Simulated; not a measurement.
# AlH5O3 (built from SMILES O.[OH][AlH][OH]): search for a transition state

Wanted: the transition state of a four-centre ligand exchange (form Al1–O6, H2–H5 and break Al1–H2, H5–O6). The guess is relaxed with those distances held, a saddle search follows, and vibrations and two downhill relaxations check it.

Computed with an electronic-structure code, Gaussian basis. Level: PBE0-D4, def2-SVP first, then def2-TZVP.

152 further runs of the same task are left out: 152 set aside as unsound or not needed.

**1. The starting structure**

The guess: 9 atoms, charge 0, spin multiplicity 1.

Atoms are counted from 1 here; the program's logs count them from 0.

Bond lengths: Al1–H2 1.663 Å, Al1–O3 1.648 Å, Al1–O4 1.648 Å, Al1–H5 1.694 Å, Al1–O6 1.745 Å, O3–H7 0.942 Å, O4–H8 0.942 Å, O6–H9 0.954 Å. Angles: H2–Al1–O3 104.9°, H2–Al1–O4 104.8°, H2–Al1–H5 39.4°, H2–Al1–O6 83.5°, O3–Al1–O4 127.0°, O3–Al1–H5 115.4°, O3–Al1–O6 112.9°, O4–Al1–H5 115.5°, O4–Al1–O6 113.2°, H5–Al1–O6 44.1°, Al1–O3–H7 171.7°, Al1–O4–H8 171.7°, Al1–O6–H9 164.1°.

Geometry (Å):

```mol
AlH5O3
  3D, bonds by distance, orders not assigned

  9  8  0  0  0  0  0  0  0  0999 V2000
   -0.1947    0.0564   -0.1687 Al  0  0
    0.4716   -1.4450   -0.4269 H   0  0
    0.2358    0.9449   -1.4886 O   0  0
   -1.7235   -0.2466    0.3683 O   0  0
    1.0101   -0.9643    0.4456 H   0  0
    0.9816    0.1384    1.1179 O   0  0
    0.3486    1.4583   -2.2701 H   0  0
   -2.6386   -0.3594    0.5598 H   0  0
    1.5090    0.4172    1.8627 H   0  0
  1  2  8  0
  1  3  8  0
  1  4  8  0
  1  5  8  0
  1  6  8  0
  3  7  8  0
  4  8  8  0
  6  9  8  0
M  END
```

Distances that are to change: Al1–O6 1.75 Å, H2–H5 1.13 Å, Al1–H2 1.66 Å, H5–O6 1.29 Å.

**2. Relaxing the guess with the reacting distances held**

Contents of hold/in.yaml:

```yaml
crystal:
  periodic: [false, false, false]
  atoms:
    - {symbol: Al, position_ang: [-0.194700, 0.056400, -0.168700]}
    - {symbol: H, position_ang: [0.471600, -1.445000, -0.426900]}
    - {symbol: O, position_ang: [0.235800, 0.944900, -1.488600]}
    - {symbol: O, position_ang: [-1.723500, -0.246600, 0.368300]}
    - {symbol: H, position_ang: [1.010100, -0.964300, 0.445600]}
    - {symbol: O, position_ang: [0.981600, 0.138400, 1.117900]}
    - {symbol: H, position_ang: [0.348600, 1.458300, -2.270100]}
    - {symbol: H, position_ang: [-2.638600, -0.359400, 0.559800]}
    - {symbol: H, position_ang: [1.509000, 0.417200, 1.862700]}
basis:
  gaussian: {orbitals: def2-SVP}
hamiltonian: {xc: pbe0, dispersion: d4}
relax: {f_tol: 0.04, max_steps: 150, escape_saddle: false, constraints: [{distance: [0, 5]}, {distance: [1, 4]}, {distance: [0, 1]}, {distance: [4, 5]}]}
```

Command:

```bash
dft run in.yaml --threads 4 --pin off --events-out ev --progress --plain --max-ram 9574MiB
```

Further steps of the session: A starting Hessian; Saddle search in the small basis; Saddle search in triple zeta; Vibrations at the point found; Relaxing after a step of 0.30 Å one way along the mode; Relaxing after a step of 0.30 Å the other way along the mode.

What does the calculation give? Wanted: imaginary mode; barrier from the start side; barrier from the end side; energy of the step; pairs that change; zero-point energy at the saddle.

The runs gave:

```
                       quantity                                                        value
                 imaginary mode                                                   1182i cm⁻¹
    barrier from the start side                                                     0.690 eV
      barrier from the end side                                                     0.941 eV
             energy of the step                                                    -0.251 eV
              pairs that change  Al1–O6 tightened, H2–H5 formed, Al1–H2 broken, H5–O6 broken
zero-point energy at the saddle                                                     1.508 eV
```

In words: One imaginary mode, 1182i cm⁻¹, makes this a first-order saddle. The two relaxations end on the structures that were planned. At PBE0-D4/def2-TZVP the electronic barrier is 0.690 eV, about 27 kT at 298 K, and the step runs 0.251 eV downhill. With so stiff a mode tunnelling counts: Wigner's rough correction is a factor of 2.4 at 298 K. A step off the saddle overshot and began above it in energy, so the link to its end is likely but not proven.

Run times: 160 of the runs behind this (inputs of 2 to 9 atoms) needed 0.1 to 64 s of wall time each (median 1.4 s), on 4 threads of Arm Neoverse V1. Of these: PBE0-D4/def2-SVP (5 runs, 9 atoms), 0.6 to 31 s each; PBE0-D4/def2-TZVP relaxation (4 runs, 2 to 7 atoms), 0.15 to 8 s each; PBE0-D4/def2-TZVP vibrational analysis (7 runs, 2 to 9 atoms), 0.2 to 64 s each; PBE0-D4/def2-TZVP (2 runs, 9 atoms), 27 to 64 s each. The times give a sense of scale, and aren't a controlled comparison. The hosts were shared, and the program was a development build.
